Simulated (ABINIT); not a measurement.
## GdO: single point with PBE

The system is GdO.

```
Gd O
1.0
     3.11330    0.00000    0.00000
    -1.55665    2.69620    0.00000
     0.00000    0.00000    3.03843
Gd O
1 1
Direct
  0.00000 0.00000 0.00000
  0.66667 0.33333 0.50000
```

The cell comes from a database or a generator and needn't be the stable form of this composition.

| Quantity | Value |
| --- | --- |
| Program | ABINIT 10.8.3 (patched build) |
| Task | single point |
| Functional | PBE |
| Potentials or basis | JTH PAW PBE v2.0 |
| Cutoff | 626 eV |
| k mesh | 10 × 10 × 9 |
| Occupations | fermi-dirac, width 0.05 eV |
| Spin | collinear spin, ferromagnetic start |
| Starting moments | [7.0, 0.0] μB |

```json
{"Pressure": "30.2 GPa", "Band gap on the k mesh": "none (metal or under the smearing width)", "Net moment": "0.42 μB per cell", "Site moments": "Gd +0.40; O +0.00 μB", "Valence electrons inside the program's atomic spheres": "Gd 15.92; O 4.58"}
```

Stress tensor (GPa, compression positive):
```
29.89  0.00  0.00
 0.00 29.89  0.00
 0.00  0.00 30.68
```

Levels at points of the mesh, in eV from the Fermi level:
Spin up:
```csv
k point,band 9,band 10,band 11,band 12,band 13,band 14,band 15,band 16
"(0.00, 0.00, 0.00)",-1.55,-1.17,-1.17,-1.12,-0.70,0.43,0.45,0.45
"(0.50, 0.00, 0.00)",-1.43,-1.09,-1.01,-1.00,-0.04,0.11,0.37,0.77
```
Spin down:
```
           k point  band 8  band 9  band 10  band 11  band 12  band 13  band 14  band 15  band 16  band 17
(0.00, 0.00, 0.00)   -4.08   -1.64    -1.22    -1.22    -0.88     0.14     0.58     0.58     1.28     2.26
(0.50, 0.00, 0.00)   -4.37   -1.51    -1.07    -0.99    -0.11    -0.01     0.68     0.79     1.12     4.67
```

Run time: 7.8 min on 1 thread of Arm Neoverse V1, with other jobs on the host, peak memory 0.21 GiB.

Caveat: the pressure on the cell as given is tens of GPa; spin-orbit coupling is left out, which moves the levels of the heavy elements; the moment fell far below its start of 7 μB, so a state of higher moment may lie lower in energy; a cell with one magnetic atom can't hold antiferromagnetic order, which such compounds often take; without U or exact exchange the f levels are misplaced, which can close gaps and shift moments and volumes. With open d or f shells a metallic result of PBE can be an artefact of self-interaction; +U or a hybrid may open a gap.
